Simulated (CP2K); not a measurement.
**CH5FS2Si (SMILES FC([SiH3])SS) at IPEA1-xTB**

What is the vertical electron affinity of CH5FS2Si at IPEA1-xTB? 

Program for the calculation: CP2K 2026.2.

1 further run of the same task is left out (set aside as unsound or not needed).

**1. The molecule**

The species is CH5FS2Si (10 atoms), meant as a singlet with charge 0. SMILES: `FC([SiH3])SS`. Geometry: relaxed at GFN2-xTB. This is one conformer, not always the lowest.

Bond lengths: F1–C2 1.379 Å, C2–Si3 1.934 Å, C2–S4 1.822 Å, S4–S5 2.038 Å, C2–H6 1.094 Å, Si3–H7 1.458 Å, Si3–H8 1.460 Å, Si3–H9 1.458 Å, S5–H10 1.341 Å. Some angles: F1–C2–Si3 109.0°, F1–C2–S4 109.6°, Si3–C2–S4 115.0°, C2–S4–S5 103.7°, F1–C2–H6 106.2°, Si3–C2–H6 113.0°, S4–C2–H6 103.6°, C2–Si3–H7 106.4°, C2–Si3–H8 104.3°, C2–Si3–H9 106.9°.

**2. A single-point energy at IPEA1-xTB**

calc.inp

```
&GLOBAL
  PROJECT_NAME calc
  RUN_TYPE ENERGY
  PRINT_LEVEL MEDIUM
&END GLOBAL

&FORCE_EVAL
  METHOD Quickstep
  &DFT
    &QS
      METHOD XTB
      EPS_DEFAULT 1.0E-10
      &XTB
        GFN_TYPE TBLITE
        &TBLITE
          METHOD IPEA1
        &END TBLITE
        CHECK_ATOMIC_CHARGES F
      &END XTB
    &END QS
    &POISSON
      PERIODIC NONE
      POISSON_SOLVER ANALYTIC
    &END POISSON
    &SCF
      SCF_GUESS ATOMIC
      EPS_SCF 1.0E-06
      MAX_SCF 150
      ADDED_MOS 2
      &DIAGONALIZATION
        ALGORITHM STANDARD
      &END DIAGONALIZATION
      &MIXING
        METHOD DIRECT_P_MIXING
        ALPHA 0.4
      &END MIXING
    &END SCF
    &PRINT
      &MOMENTS
        PERIODIC F
        REFERENCE COM
        MAX_MOMENT 1
      &END MOMENTS
      &MO ON
        ENERGIES T
        OCCUPATION_NUMBERS T
        NDIGITS 6
        &EACH
          QS_SCF 0
        &END EACH
        ADD_LAST NUMERIC
      &END MO
      &HIRSHFELD OFF
      &END HIRSHFELD
    &END PRINT
  &END DFT
  &SUBSYS
    &CELL
      ABC 19.7 19.3 20.6
      PERIODIC NONE
    &END CELL
    &COORD
      F     -1.096350    -1.542560     0.146480
      C     -0.988480    -0.168300     0.171160
      Si     0.147170     0.402030    -1.286760
      S     -0.448240     0.371610     1.825110
      S      1.583280     0.228630     1.739420
      H     -2.008050     0.219830     0.095230
      H      0.504560     1.788760    -1.010850
      H     -0.690100     0.259660    -2.474240
      H      1.287060    -0.506200    -1.316760
      H      1.709150    -1.053470     2.111220
    &END COORD
    &TOPOLOGY
      &CENTER_COORDINATES
      &END CENTER_COORDINATES
    &END TOPOLOGY
  &END SUBSYS
&END FORCE_EVAL
```

Command:

```
$ OMP_NUM_THREADS=1 cp2k.psmp -i calc.inp -o calc.out
```

What it wrote, cut to the lines that bear on the results:

```text
CP2K| version string:                                       CP2K version 2026.2
[...]
 GLOBAL| Method name                                                        CP2K
[...]
 GLOBAL| Run type                                                         ENERGY
[...]
                             - Atoms:                                         10
[...]
                             - Spherical basis functions:                     47
[...]
 Number of electrons:                                                         32
[...]
  *** SCF run converged in    12 steps ***
[...]
  Fermi energy:                                                -0.29710617799050
[...]
 TB_DIPOLE| Moment [Debye]          0.21042258       0.63036506      -0.19987941
 TB_DIPOLE| Derivative [a.u.]       0.00000000       0.00000000       0.00000000
[...]
 ENERGY| Total FORCE_EVAL ( QS ) energy [hartree]            -20.061365476019823
[...]
```

Run time: 0.84 s. Hardware: 1 thread of Intel Xeon 6975P-C (Granite Rapids), shared host; peak memory 0.19 GiB.

**3. The doublet anion at the same level**

molecule.inp

```
&force_eval
   method QS
   &dft
      charge -1
      multiplicity 2
      uks T
      &qs
         method XTB
         eps_default 1.0E-10
         &xtb
            gfn_type TBLITE
            &tblite
               method IPEA1
            &end tblite
            check_atomic_charges F
         &end xtb
      &end qs
      # cluster boundary conditions
      &poisson
         periodic NONE
         poisson_solver ANALYTIC
      &end poisson
      # SCF settings
      &scf
         scf_guess ATOMIC
         eps_scf 1.0E-06
         max_scf 150
         added_mos 2
         &diagonalization
            algorithm STANDARD
         &end diagonalization
         &mixing
            method DIRECT_P_MIXING
            alpha 0.4
         &end mixing
      &end scf
      # extra output
      &print
         &moments
            periodic F
            reference COM
            max_moment 1
         &end moments
         &mo ON
            energies T
            occupation_numbers T
            ndigits 6
            &each
               qs_scf 0
            &end each
            add_last NUMERIC
         &end mo
         &hirshfeld OFF
         &end hirshfeld
      &end print
   &end dft
   &subsys
      # vacuum box
      &cell
         abc [angstrom] 19.7 19.3 20.6
         periodic NONE
      &end cell
      &coord
         F     -1.096350    -1.542560     0.146480
         C     -0.988480    -0.168300     0.171160
         Si     0.147170     0.402030    -1.286760
         S     -0.448240     0.371610     1.825110
         S      1.583280     0.228630     1.739420
         H     -2.008050     0.219830     0.095230
         H      0.504560     1.788760    -1.010850
         H     -0.690100     0.259660    -2.474240
         H      1.287060    -0.506200    -1.316760
         H      1.709150    -1.053470     2.111220
      &end coord
      &topology
         &center_coordinates
         &end center_coordinates
      &end topology
   &end subsys
&end force_eval

&global
   project molecule
   run_type ENERGY
   print_level MEDIUM
&end global
```

Command:

```
$ OMP_NUM_THREADS=1 cp2k.psmp molecule.inp > molecule.out
```

What it wrote, cut to the lines that bear on the results:

```text
CP2K| version string:                                       CP2K version 2026.2
[...]
 GLOBAL| Method name                                                        CP2K
[...]
 GLOBAL| Run type                                                         ENERGY
[...]
                             - Atoms:                                         10
[...]
                             - Spherical basis functions:                     47
[...]
 Number of electrons:                                                         17
[...]
  *** SCF run converged in    21 steps ***
[...]
  Fermi energy:                                                -0.08865352237077
[...]
 TB_DIPOLE| Moment [Debye]         -0.80178309      -0.14330635       0.14542833
 TB_DIPOLE| Derivative [a.u.]       0.00000000       0.00000000       0.00000000
[...]
 ENERGY| Total FORCE_EVAL ( QS ) energy [hartree]            -20.235548166514420
[...]
```

Run time: 0.92 s. Hardware: 1 thread of Intel Xeon 6975P-C (Granite Rapids), shared host; peak memory 0.19 GiB.

**4. Results**

At IPEA1-xTB:

| quantity | value |
| --- | --- |
| singlet CH5FS2Si: total energy | -20.06137 Eh |
| singlet CH5FS2Si: dipole moment (from atomic charges alone) | 0.69 D |
| singlet CH5FS2Si: HOMO energy | -11.37 eV |
| singlet CH5FS2Si: LUMO energy | -7.21 eV |
| singlet CH5FS2Si: HOMO–LUMO gap | 4.17 eV |
| doublet anion: total energy | -20.23555 Eh |
| doublet anion: HOMO energy (highest over α and β) | -2.52 eV |
| doublet anion: LUMO energy (lowest over α and β) | -2.30 eV |
| vertical electron affinity (to the doublet anion) | 4.740 eV |

**Reading.** No empirical shift is applied, and without it xTB methods put this difference several eV too high. The dipole (singlet CH5FS2Si) comes from point charges on the atoms alone, without atomic dipoles, so it is partial.
